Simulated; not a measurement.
# FeB4: from a guess to a relaxed structure

Where does this trial cell of FeB4 go when cell and atoms are let free?

Method: DFT PBE, scalar-relativistic, plane waves, PAW.

### 1 The system as given

The structure is hexagonal, space group P-6m2 (No. 187). Conventional cell: a = 3.237 Å, b = 3.237 Å, c = 4.444 Å, α = 90.00°, β = 90.00°, γ = 120.00°. Fe (site symmetry -6m2) has 6 B at 2.44 Å in its first shell of neighbours. B (site symmetry mm2) is surrounded by 6 B at 1.49 to 1.75 Å and 2 Fe at 2.44 Å. B (site symmetry -6m2) is surrounded by 6 B at 1.62 Å.

Structure file:

```cif
data_structure
_symmetry_space_group_name_H-M 'P 1'
_symmetry_Int_Tables_number 1
_cell_length_a 3.2373
_cell_length_b 3.2373
_cell_length_c 4.4440
_cell_angle_alpha 90.000
_cell_angle_beta 90.000
_cell_angle_gamma 120.000
_cell_volume 40.33
loop_
_atom_site_label
_atom_site_type_symbol
_atom_site_fract_x
_atom_site_fract_y
_atom_site_fract_z
_atom_site_occupancy
Fe1 Fe 0.00000 0.00000 0.50000 1
B1 B 0.82003 0.17997 0.00000 1
B2 B 0.82003 0.64005 0.00000 1
B3 B 0.35995 0.17997 0.00000 1
B4 B 0.33333 0.66667 0.00000 1
```

A structure generator made this guess: random cell by space group and Wyckoff sites (P-6m2, No. 187). Lengths come from tabulated atomic sizes and are only a guess.

### 2 A first look at the guess

Input file input.yaml:

```yaml
crystal:
  lattice:
    - [3.23728891, 0.0, 0.0]
    - [-1.61864446, 2.80357444, 0.0]
    - [0.0, 0.0, 4.44401381]
  atoms:
    - { symbol: Fe, position: [0.0, 0.0, 0.5], spin: 4.0 }
    - { symbol: B, position: [0.82002735, 0.17997265, 0.0] }
    - { symbol: B, position: [0.82002735, 0.64005469, 0.0] }
    - { symbol: B, position: [0.35994531, 0.17997265, 0.0] }
    - { symbol: B, position: [0.33333333, 0.66666667, 0.0] }
basis:
  ecutwfc: 420
kpoints:
  mp_grid: { grid: [6, 6, 4] }
hamiltonian:
  xc: pbe
scf:
  occupations: { method: gaussian, width: 0.1 }
  lower_state_search: "off"
output:
  forces: true
  stress: true
  eigenvalues: true
  populations: true
magnetization:
  spin_polarized: true
```

The run is started by

```console
$ dft run input.yaml --threads 1 --pin off --max-ram 2560MiB --backend cpu --events-out ev --progress --plain --runs-dir out
```

Standard output, shortened:

```text
Warning: RAYON_NUM_THREADS=1 ignored (pool sized by the plan → 1); use --threads N
[...]
Pseudopotentials: kind: paw
Pseudopotential: Fe, paw, valence charge 16, recommended cutoff 420 eV (normal), Fe.paw
Pseudopotential: B, paw, valence charge 3, recommended cutoff 420 eV (normal), B.paw
Functional definition: PBE
[...]
Crystal: 5 atoms, lattice volume = 40.334 Å³
Basis set: ecut = 420 eV, 783 PW (Γ), exchange–correlation on 48×48×60 points (8 copies of the dense FFT grid, shifted against one another)
Bands: 21, of which v1, the nominal top of the filled ones, is band 14 counted from 1 (13 counted from 0)
Symmetry: 12 space group operations
Space group: P-6m2 (ITA 187), of the structure as read, at distance tolerance 3.4e-5 Å
Magnetic group: BNS 187.209 (UNI 1439), of the structure as read, at distance tolerance 3.4e-5 Å
k-points: 21 of 144 (time reversal used)
[...]
Starting moments: Σ|m| = 4 μB on 1 of 5 sites
[...]
SCF iter   1: F=—  HF=-5102.992555 eV  |F-HF|=—  |Δ(HF+E_count)|=         —  Δρ=1.09e-1 (↑8.39e-2 ↓1.09e-1)  dr2=3.60e1  dr2_m=1.12e-1  M=3.823 μB ∫|m|=4.380 μB  β_m=0.30  ethr=3.10e-3  ⟨swp⟩=6.8  Hψ=4397  notcnv=0
[...]
spin-set hold released at iteration 2 (the charge has settled, or the pull on large starting moments outlasts its swing): the magnetisation degrees of freedom join the quasi-Newton model from the next iteration; the mixer history was flushed
[...]
SCF converged after 18 iterations
Magnetization: 1.8436 μB (14.9218 up, 13.0782 down)
Absolute magnetization: 2.4854 μB (∫|ρ↑−ρ↓|, with the PAW one-centre terms)
Spin contamination: 0.2094 ħ² per cell (⟨S²⟩ above its minimum at these occupations)
Per-site moments (μB) at R_I (Å): [(2.1202632877859644, 1.0066745389304514), (-0.025010540038827373, 0.6143851258837394), (-0.025010540038827495, 0.6143851258837393), (-0.02501054003882747, 0.6143851258837393), (-0.004822793163013552, 0.6683997469915018)]
Free energy (F): -5097.733766 eV
[...]
E sigma→0 (E₀):  -5097.722981 eV
Entropy (-TS):   -0.021571 eV (-4.314 meV/atom)
Fermi energy:    13.082325 eV
[...]
--- Forces (eV/Å), atoms counted from 1 ---
  atom   1  Fe    -0.00000000     0.00000000     0.00000000
  atom   2  B      5.60342577    -3.23513937     0.00000000
  atom   3  B     -0.00000001     6.47027874     0.00000000
  atom   4  B     -5.60342576    -3.23513938     0.00000000
  atom   5  B      0.00000000    -0.00000000     0.00000000
[...]
--- Stress (GPa, compression-positive) ---
       68.276329       0.000000       0.000000
        0.000000      68.276329       0.000000
        0.000000       0.000000     -22.196950
  P = ⅓ Tr σ = 38.1186 GPa (381.186 kbar)
--- Band table (eV; the first three rows and the last of 42) ---
[... band rows left out ...]
[...]
--- Löwdin populations: 5 sites ---
  site symbol       q [e]    m [muB]
     0     Fe     15.5149     2.1480
     1      B      3.0624    -0.0700
     2      B      3.0624    -0.0700
     3      B      3.0624    -0.0700
     4      B      2.9826    -0.0303
  spilling = 0.011256 (of n_electrons = 28.000000)
```

Wall time 6.3 s (1 thread of Arm Neoverse V2, shared host); peak memory 0.31 GiB.

By site:

```csv
atom,moment in the atom's sphere (μB),Löwdin electrons
Fe1,2.12,15.51
B2,-0.03,3.06
B3,-0.03,3.06
B4,-0.03,3.06
B5,0.00,2.98
```

The Löwdin counts miss 0.32 of the 28 electrons, which the atomic orbitals do not span, so they are no charges.

From the probe: pressure 38.1 GPa, largest force 6.47 eV/Å, gap on this mesh none (metal). A guess like this is first relaxed loosely on the coarse mesh.

### 3 Coarse relaxation

Changes to input.yaml since step 2:

```diff
@@ -27 +27,6 @@
   spin_polarized: true
+relax:
+  adjacent_minimum: "off"
+  f_tol: 0.04
+  max_steps: 70
+  cell: { stress_tol: 0.4 }
```

The run is started by

```console
$ dft run input.yaml --threads 1 --pin off --max-ram 2560MiB --backend cpu --events-out ev --progress --plain --runs-dir out
```

Standard output:

```text
Warning: RAYON_NUM_THREADS=1 ignored (pool sized by the plan → 1); use --threads N
Engine: dft, aarch64-unknown-linux-gnu
[... 4 set-up lines as earlier in the session ...]
  parameter kappa = 0.804
  parameter beta = 0.06672455060314922
  exchange = pbe_x(kappa = kappa, mu = beta*pi^2/3)
  correlation = pbe_c(beta = beta)
Crystal: 5 atoms, lattice volume = 40.334 Å³
Basis set: ecut = 420 eV, 783 PW (Γ), exchange–correlation on 48×48×60 points (8 copies of the dense FFT grid, shifted against one another)
Bands: 21, of which v1, the nominal top of the filled ones, is band 14 counted from 1 (13 counted from 0)
[... 2 set-up lines as earlier in the session ...]
Magnetic group: BNS 187.209 (UNI 1439), of the structure as read, at distance tolerance 3.4e-5 Å
k-points: 21 of 144 (time reversal used)
Non-local potential: Fe, projectors of the file, l = 0: 3, l = 1: 2, l = 2: 3, l = 3: 1
Non-local potential: B, projectors of the file, l = 0: 2, l = 1: 2, l = 2: 1
PAW form: soft (Blöchl's): semilocal exchange-correlation on the pseudo side does not see the compensation charge
PAW one-centre angular grid: Fe, 590 points (default); XC on 64 Gauss nodes
PAW one-centre angular grid: B, 110 points (default); XC on 64 Gauss nodes
Initial density: superposition of atomic densities (chi_scale 0.1, normalization cell)
Starting moments: Σ|m| = 4 μB on 1 of 5 sites
Initial wavefunctions: pseudopotential atomic-orbital guess
Functional: x = pbe(κ = 0.804, μ = 0.2195149727645171), c = pbe(β = 0.06672455060314922)
SCF iter   1: F=—  HF=-5102.992555 eV  |F-HF|=—  |Δ(HF+E_count)|=         —  Δρ=1.09e-1 (↑8.39e-2 ↓1.09e-1)  dr2=3.60e1  dr2_m=1.12e-1  M=3.823 μB ∫|m|=4.380 μB  β_m=0.30  ethr=3.10e-3  ⟨swp⟩=6.8  Hψ=4398  notcnv=0
preconditioner: auto → none  [metal: Δε(μ)=0.032 eV  Ē_g=11.121 eV  σ=0.100 eV  W_gap=0.18  n_scr=8 (ndim 8)  ℏωp=26.1 eV  f_vac=0.000  D(μ)=2.70/eV (n_scr^D=22)  sad-step TF]
SCF iter   2: F=—  HF=-5099.851639 eV  |F-HF|=—  |Δ(HF+E_count)|=    3.14e0  Δρ=1.13e-1 (↑4.82e-2 ↓1.13e-1)  dr2=7.16e0  dr2_m=1.06e0  M=2.551 μB ∫|m|=3.058 μB  β_m=0.30  ethr=3.10e-3  ⟨swp⟩=3.0  Hψ=2173  notcnv=0  defer=65
Mixer restart at iter 2: flushing history
spin-set hold released at iteration 2 (the charge has settled, or the pull on large starting moments outlasts its swing): the magnetisation degrees of freedom join the quasi-Newton model from the next iteration; the mixer history was flushed
SCF iter   3: F=—  HF=-5098.043307 eV  |F-HF|=—  |Δ(HF+E_count)|=    1.81e0  Δρ=6.19e-2 (↑6.19e-2 ↓2.87e-2)  dr2=4.69e0  dr2_m=1.59e-1  M=3.010 μB ∫|m|=3.470 μB  β_m=0.31  ethr=3.10e-3  ⟨swp⟩=3.0  Hψ=2099  notcnv=0  defer=71
SCF iter   4: F=—  HF=-5099.637641 eV  |F-HF|=—  |Δ(HF+E_count)|=    1.59e0  Δρ=2.04e-1 (↑2.79e-2 ↓2.04e-1)  dr2=2.26e1  dr2_m=3.61e0  M=1.528 μB ∫|m|=1.957 μB  β_m=0.20  ethr=3.10e-3  ⟨swp⟩=3.5  Hψ=2130  notcnv=0  defer=71  recentre
SCF iter   5: F=—  HF=-5097.654199 eV  |F-HF|=—  |Δ(HF+E_count)|=    1.98e0  Δρ=5.76e-2 (↑3.90e-2 ↓5.76e-2)  dr2=8.19e-1  dr2_m=8.13e-1  M=2.023 μB ∫|m|=2.851 μB  β_m=0.47  ethr=3.10e-3  ⟨swp⟩=2.8  Hψ=1945  notcnv=0  defer=80
SCF iter   6: F=—  HF=-5098.204120 eV  |F-HF|=—  |Δ(HF+E_count)|=   5.50e-1  Δρ=3.63e-2 (↑3.44e-2 ↓3.63e-2)  dr2=4.31e0  dr2_m=4.50e-2  M=2.544 μB ∫|m|=3.245 μB  β_m=0.46  ethr=2.93e-3  ⟨swp⟩=2.8  Hψ=1762  notcnv=0  defer=67
SCF iter   7: F=—  HF=-5097.991028 eV  |F-HF|=—  |Δ(HF+E_count)|=   2.13e-1  Δρ=3.11e-2 (↑2.60e-2 ↓3.11e-2)  dr2=2.60e0  dr2_m=5.54e-2  M=2.377 μB ∫|m|=3.064 μB  β_m=0.63  ethr=2.93e-3  ⟨swp⟩=1.3  Hψ=1115  notcnv=0  defer=65
SCF iter   8: F=—  HF=-5097.783472 eV  |F-HF|=—  |Δ(HF+E_count)|=   2.08e-1  Δρ=2.02e-2 (↑1.57e-2 ↓2.02e-2)  dr2=8.60e-1  dr2_m=3.33e-2  M=2.218 μB ∫|m|=2.782 μB  β_m=0.81  ethr=2.93e-3  ⟨swp⟩=1.9  Hψ=976  notcnv=0  defer=65
SCF iter   9: F=—  HF=-5097.732199 eV  |F-HF|=—  |Δ(HF+E_count)|=   5.13e-2  Δρ=4.68e-3 (↑3.06e-3 ↓4.68e-3)  dr2=3.27e-3  dr2_m=4.22e-3  M=1.891 μB ∫|m|=2.526 μB  β_m=0.68  ethr=2.93e-3  ⟨swp⟩=1.7  Hψ=1099  notcnv=0  defer=70
SCF iter  10: F=—  HF=-5097.733033 eV  |F-HF|=—  |Δ(HF+E_count)|=   8.34e-4  Δρ=3.71e-3 (↑2.19e-3 ↓3.71e-3)  dr2=6.00e-3  dr2_m=2.45e-3  M=1.861 μB ∫|m|=2.492 μB  β_m=0.84  ethr=1.17e-5  ⟨swp⟩=2.0  Hψ=1248  notcnv=0  defer=74
SCF iter  11: F=—  HF=-5097.734108 eV  |F-HF|=—  |Δ(HF+E_count)|=   1.08e-3  Δρ=1.75e-3 (↑1.68e-3 ↓1.75e-3)  dr2=7.21e-3  dr2_m=1.17e-4  M=1.878 μB ∫|m|=2.509 μB  β_m=0.73  ethr=1.17e-5  ⟨swp⟩=2.1  Hψ=1148  notcnv=0  defer=74
SCF iter  12: F=—  HF=-5097.733900 eV  |F-HF|=—  |Δ(HF+E_count)|=   2.09e-4  Δρ=1.20e-3 (↑1.00e-3 ↓1.20e-3)  dr2=2.82e-3  dr2_m=4.40e-5  M=1.861 μB ∫|m|=2.496 μB  β_m=0.77  ethr=1.17e-5  ⟨swp⟩=1.0  Hψ=816  notcnv=0  defer=74
SCF iter  13: F=—  HF=-5097.734028 eV  |F-HF|=—  |Δ(HF+E_count)|=   1.28e-4  Δρ=1.71e-3 (↑1.30e-3 ↓1.71e-3)  dr2=3.91e-3  dr2_m=2.42e-5  M=1.830 μB ∫|m|=2.483 μB  β_m=0.48  ethr=1.01e-5  ⟨swp⟩=1.7  Hψ=878  notcnv=0  defer=74
SCF iter  14: F=—  HF=-5097.733810 eV  |F-HF|=—  |Δ(HF+E_count)|=   2.18e-4  Δρ=6.02e-4 (↑5.39e-4 ↓6.02e-4)  dr2=5.33e-4  dr2_m=9.36e-7  M=1.838 μB ∫|m|=2.484 μB  β_m=0.74  ethr=1.01e-5  ⟨swp⟩=1.0  Hψ=818  notcnv=0  defer=74
SCF iter  15: F=—  HF=-5097.733777 eV  |F-HF|=—  |Δ(HF+E_count)|=   3.29e-5  Δρ=2.76e-4 (↑1.68e-4 ↓2.76e-4)  dr2=1.03e-4  dr2_m=1.90e-6  M=1.841 μB ∫|m|=2.484 μB  β_m=0.39  ethr=1.90e-6  ⟨swp⟩=1.0  Hψ=808  notcnv=0  defer=74
SCF iter  16: F=—  HF=-5097.733774 eV  |F-HF|=—  |Δ(HF+E_count)|=   3.55e-6  Δρ=1.97e-5 (↑1.70e-5 ↓1.97e-5)  dr2=6.76e-7  dr2_m=3.36e-8  M=1.843 μB ∫|m|=2.485 μB  β_m=0.69  ethr=3.67e-7  ⟨swp⟩=1.0  Hψ=809  notcnv=0  defer=74
SCF iter  17: F=—  HF=-5097.733766 eV  |F-HF|=—  |Δ(HF+E_count)|=   7.39e-6  Δρ=1.06e-5 (↑1.06e-5 ↓7.20e-6)  dr2=6.54e-8  dr2_m=1.52e-8  M=1.843 μB ∫|m|=2.485 μB  β_m=0.82  ethr=3.57e-10  ⟨swp⟩=8.6  Hψ=4519  notcnv=0
iter 18 did not close the SCF: its close was put off until two iterations running show no level that it waits for move by more than its bar (scf_convergence_deferred on its scf_iter line)
SCF iter  18: F=-5097.733766 eV  HF=-5097.733766 eV  |F-HF|=2.49e-9  |Δ(HF+E_count)|=   2.94e-8  Δρ=2.89e-6 (↑1.99e-6 ↓2.89e-6)  dr2=4.30e-9  dr2_m=1.83e-9  M=1.844 μB ∫|m|=2.485 μB  β_m=0.91  ethr=2.33e-10  ⟨swp⟩=2.0  Hψ=2671  notcnv=0
SCF iter  19: F=-5097.733766 eV  HF=-5097.733766 eV  |F-HF|=2.03e-8  |Δ(HF+E_count)|=   2.84e-9  Δρ=3.11e-6 (↑3.05e-6 ↓3.11e-6)  dr2=2.13e-8  dr2_m=1.71e-10  M=1.844 μB ∫|m|=2.485 μB  ethr=1.54e-11  ⟨swp⟩=1.7  Hψ=2372  notcnv=0
SCF 1 converged in 19 iterations: F = -5097.733766 eV  dr2 = 2.13e-8
relax step   1: F+E_penalty+E_count = -5097.73376618 eV  Δ(F+E_penalty+E_count) = +0.000e0 eV  max|allowed force component| = 6.470e0 eV/Å  Δτ_max = 0.0000 Å  P = +38.120 GPa  Ω = 40.334 Å³  (19 SCF iters, dr2 threshold 1.00e-7 eV, accepted)
[... from here on, the SCF cycles and remarks between the steps are left out ...]
relax step   2: F+E_penalty+E_count = -5099.14117806 eV  Δ(F+E_penalty+E_count) = -1.407e0 eV  max|allowed force component| = 3.769e0 eV/Å  Δτ_max = 0.0203 Å  P = +19.833 GPa  Ω = 40.587 Å³  energy of the carried Pulay correction = -4.938e-4 eV  (13 SCF iters, dr2 threshold 5.00e-7 eV, accepted)
relax step   3: F+E_penalty+E_count = -5100.11879689 eV  Δ(F+E_penalty+E_count) = -9.776e-1 eV  max|allowed force component| = 1.389e0 eV/Å  Δτ_max = 0.0274 Å  P = +8.561 GPa  Ω = 40.453 Å³  energy of the carried Pulay correction = -2.335e-4 eV  (13 SCF iters, dr2 threshold 5.00e-7 eV, accepted)
relax step   4: F+E_penalty+E_count = -5100.58939737 eV  Δ(F+E_penalty+E_count) = -4.706e-1 eV  max|allowed force component| = 2.088e-1 eV/Å  Δτ_max = 0.0156 Å  P = +6.501 GPa  Ω = 39.729 Å³  energy of the carried Pulay correction = +1.193e-3 eV  (12 SCF iters, dr2 threshold 5.00e-7 eV, accepted)
relax step   5: F+E_penalty+E_count = -5100.65807826 eV  Δ(F+E_penalty+E_count) = -6.868e-2 eV  max|allowed force component| = 1.700e-1 eV/Å  Δτ_max = 0.0076 Å  P = -11.424 GPa  Ω = 42.630 Å³  energy of the carried Pulay correction = -4.370e-3 eV  (11 SCF iters, dr2 threshold 5.00e-7 eV, accepted)
relax step   6: F+E_penalty+E_count = -5100.73098765 eV  Δ(F+E_penalty+E_count) = -7.291e-2 eV  max|allowed force component| = 2.317e-1 eV/Å  Δτ_max = 0.0031 Å  P = +3.759 GPa  Ω = 39.526 Å³  energy of the carried Pulay correction = +1.597e-3 eV  (13 SCF iters, dr2 threshold 5.00e-7 eV, accepted)
relax step   7: F+E_penalty+E_count = -5100.75259587 eV  Δ(F+E_penalty+E_count) = -2.161e-2 eV  max|allowed force component| = 2.259e-2 eV/Å  Δτ_max = 0.0005 Å  P = +0.139 GPa  Ω = 40.234 Å³  energy of the carried Pulay correction = +1.947e-4 eV  (12 SCF iters, dr2 threshold 5.00e-7 eV, accepted)
relax step   8: F+E_penalty+E_count = -5100.79226649 eV  Δ(F+E_penalty+E_count) = -3.967e-2 eV  max|allowed force component| = 1.405e-2 eV/Å  Δτ_max = 0.0000 Å  P = +1.328 GPa  Ω = 40.234 Å³  stress off target by 2.09e0 GPa  SCF on the basis re-selected at this cell (its energy is not comparable with the rows above)  (8 SCF iters)
relax step   9: F+E_penalty+E_count = -5100.79428719 eV  Δ(F+E_penalty+E_count) = -2.021e-3 eV  max|allowed force component| = 1.625e-3 eV/Å  Δτ_max = 0.0017 Å  P = -0.081 GPa  Ω = 40.462 Å³  energy of the carried Pulay correction = -4.541e-4 eV  (8 SCF iters, dr2 threshold 5.00e-7 eV, accepted)
relax step  10: F+E_penalty+E_count = -5100.79477887 eV  Δ(F+E_penalty+E_count) = -4.917e-4 eV  max|allowed force component| = 1.607e-3 eV/Å  Δτ_max = 0.0000 Å  P = -0.073 GPa  Ω = 40.462 Å³  stress off target by 1.66e-1 GPa  SCF on the basis re-selected at this cell (its energy is not comparable with the rows above)  (5 SCF iters)
basis re-selected at this cell: Δ(F+E_penalty+E_count) = -4.917e-4 eV, ΔP = +0.008 GPa vs the last step (what re-selecting the basis moved, of the pressure what is left beyond the Pulay correction that the steps carried, after the strain that the cell walked since its last selection, with what the two solves' SCF thresholds leave and, on support functions, any second-order correction that the steps lacked; it is no measure of the basis error at this ecutwfc). The dense FFT grid was sized anew with the basis: this SCF ran on 25×25×25 points, the steps before it on 24×24×25, so part of this shift can come from that change (see relax.cell in the input reference). This SCF's stress stands 1.66e-1 GPa from its target on what of the cell is left free (relax.cell.stress_tol is 4.00e-1 GPa) and its largest allowed force component is 1.61e-3 eV/Å (relax.f_tol is 4.00e-2 eV/Å): within both
SCF converged after 5 iterations
Magnetization: 0.8667 μB (14.4333 up, 13.5667 down)
Absolute magnetization: 1.3270 μB (∫|ρ↑−ρ↓|, with the PAW one-centre terms)
Spin contamination: 0.0727 ħ² per cell (⟨S²⟩ above its minimum at these occupations)
Per-site moments (μB) at R_I (Å): [(0.9913406932310943, 0.8629641856170169), (-0.034160075647227624, 0.7278266895437611), (-0.034160075647227714, 0.727826689543761), (-0.03416007564722752, 0.727826689543761), (-0.015388852742597853, 0.7421665488384697)]
Free energy (F): -5100.794779 eV
Harris-Foulkes:  -5100.794779 eV  (|F-HF|=1.99e-8)
Internal energy: -5100.778111 eV  (E = F + TS)
E sigma→0 (E₀):  -5100.786445 eV
Entropy (-TS):   -0.016668 eV (-3.334 meV/atom)
Fermi energy:    12.758976 eV
--- Per-component energies (eV) ---
  E_band       = -245.971016
  E_kinetic    = 558.233594
  E_local      = -3011.015265  (includes V_loc(G=0)·N_el)
  E_nonlocal   = 262.216723
  E_hartree    = 1281.366292
  E_xc         = -247.917376
  E_vxc        = -306.440553  (∫ρ·V_xc dr)
  E_paw        = -1681.701887  (= ΣΔE_a)
  E_vpaw       = -311.698318  (= ΣTr[D̂ρ^β])
  E_aug_tail   = 0.000880  (compensation charges beyond the density's cutoff)
  E_ewald      = -2261.961073
  E_smearing   = -0.016668  (= −TS)
  E_closure    = 0.000000  (closes the sum)
  Σ components = -5100.794779   (vs F -5100.794779, Δ=0.00e0)
--- Forces (eV/Å), atoms counted from 1 ---
  atom   1  Fe     0.00000000     0.00000000     0.00000000
  atom   2  B      0.00139132    -0.00080328     0.00000000
  atom   3  B     -0.00000000     0.00160656     0.00000000
  atom   4  B     -0.00139132    -0.00080328     0.00000000
  atom   5  B      0.00000000     0.00000000     0.00000000
  max |Σ_I F_I| component: 5.55e-17 eV/Å
--- Stress (GPa, compression-positive) ---
       -0.026344       0.000000       0.000000
       -0.000000      -0.026344       0.000000
        0.000000       0.000000      -0.166013
  P = ⅓ Tr σ = -0.0729 GPa (-0.729 kbar)
--- Band table (eV; the first three rows and the last of 42) ---
  k-point 0 ↑: bands = ["-74.3196", "-40.6018", "-40.3591", "-40.3591", "-3.6910", "4.2499", "4.7558", "4.7558", "6.5919", "10.4031", "10.4031", "10.4256", "11.0800", "11.0800", "13.0649", "13.2489", "13.2489", "16.2971", "18.1157", "19.9364", "19.9364"]
  k-point 1 ↑: bands = ["-74.3195", "-40.6051", "-40.3590", "-40.3590", "-3.3600", "4.5997", "4.7836", "4.7836", "4.9357", "9.9613", "9.9613", "10.5396", "11.3129", "11.3129", "13.4465", "13.9941", "13.9941", "17.4096", "18.2890", "18.7941", "18.7941"]
  k-point 2 ↑: bands = ["-74.3194", "-40.6084", "-40.3589", "-40.3589", "-2.9628", "3.6364", "4.8085", "4.8085", "5.0501", "9.8541", "9.8541", "10.3247", "11.0645", "11.0645", "13.2502", "16.0892", "16.0892", "16.4325", "16.4325", "16.9779", "22.4890"]
  k-point 20 ↓: bands = ["-73.1458", "-39.6191", "-39.1363", "-39.1363", "0.2697", "0.3000", "0.4398", "8.0089", "8.4029", "8.5512", "9.0978", "9.8266", "12.1290", "12.9104", "12.9110", "13.3730", "13.4739", "19.8041", "20.4712", "23.5147", "23.5166"]
--- Relaxed structure (8 steps of the walk, 8 accepted, 2 SCFs on fresh bases) ---
  F+E_penalty+E_count = -5100.79477887 eV   max|allowed force component| = 1.607e-3 eV/Å   (the final SCF, on the basis selected at the relaxed cell)
  cell:  # Å, volume = 40.4620 Å³
    - [3.5981607963754607, 3.208547512845822e-9, 0.0]
    - [-1.7990804009664143, 3.1160986549581215, 0.0]
    - [0.0, 0.0, 3.608739194628113]
  atoms:
    - { symbol: Fe, position: [2.7761914679718935e-17, -1.4106875541559986e-18, 0.49999999999999994] }
    - { symbol: B, position: [0.8301231692281299, 0.16987683077187016, 0.0] }
    - { symbol: B, position: [0.8301231692281299, 0.6602463384562598, 0.0] }
    - { symbol: B, position: [0.3397536615437403, 0.16987683077187016, 0.0] }
    - { symbol: B, position: [0.3333333333333334, 0.6666666666666669, 0.0] }
--- Löwdin populations: 5 sites ---
  site symbol       q [e]    m [muB]
     0     Fe     15.4247     1.1052
     1      B      3.1362    -0.0654
     2      B      3.1362    -0.0654
     3      B      3.1362    -0.0654
     4      B      2.9884    -0.0337
  spilling = 0.006372 (of n_electrons = 28.000000)
```

Wall time 50 s (1 thread of Arm Neoverse V2, shared host); peak memory 0.33 GiB.

Relaxation path:

| step | energy from step 1 (eV/cell) | largest force component (eV/Å) | pressure (GPa) | volume (Å³) |
| --- | --- | --- | --- | --- |
| 1 | 0.0000 | 6.4702 | 38.12 | 40.33 |
| 2 | -1.4074 | 3.7693 | 19.83 | 40.59 |
| 3 | -2.3850 | 1.3893 | 8.56 | 40.45 |
| 4 | -2.8556 | 0.2088 | 6.50 | 39.73 |
| 5 | -2.9243 | 0.1700 | -11.42 | 42.63 |
| 6 | -2.9972 | 0.2317 | 3.76 | 39.53 |
| 7 | -3.0188 | 0.0226 | 0.14 | 40.23 |
| 8 | -3.0585 | 0.0141 | 1.33 | 40.23 |
| 9 | -3.0605 | 0.0016 | -0.08 | 40.46 |
| 10 | -3.0610 | 0.0016 | -0.07 | 40.46 |

Step 1 is the start. Steps 8, 10 each repeat the geometry before them on a plane-wave basis chosen anew, so the energy can jump there without any move.

|  | before | after | change |
| --- | --- | --- | --- |
| a (Å) | 3.237 | 3.598 | +11.1 % |
| b (Å) | 3.237 | 3.598 | +11.1 % |
| c (Å) | 4.444 | 3.609 | -18.8 % |
| volume (Å³/atom) | 8.07 | 8.09 | +0.3 % |
| shortest distance (Å) | 1.489 | 1.764 | +18.5 % |
| space group (0.01 Å) | P-6m2 | P-6m2 | same |

Forces and stress were held to the start's 12 operations: a distortion of lower symmetry was not tested.

Per atom:

```csv
atom,moment in the atom's sphere (μB),Löwdin electrons
Fe1,0.99,15.42
B2,-0.03,3.14
B3,-0.03,3.14
B4,-0.03,3.14
B5,-0.02,2.99
```

The Löwdin counts miss 0.18 of the 28 electrons, which the atomic orbitals do not span, so they are no charges.

[end of part 1 of 2]
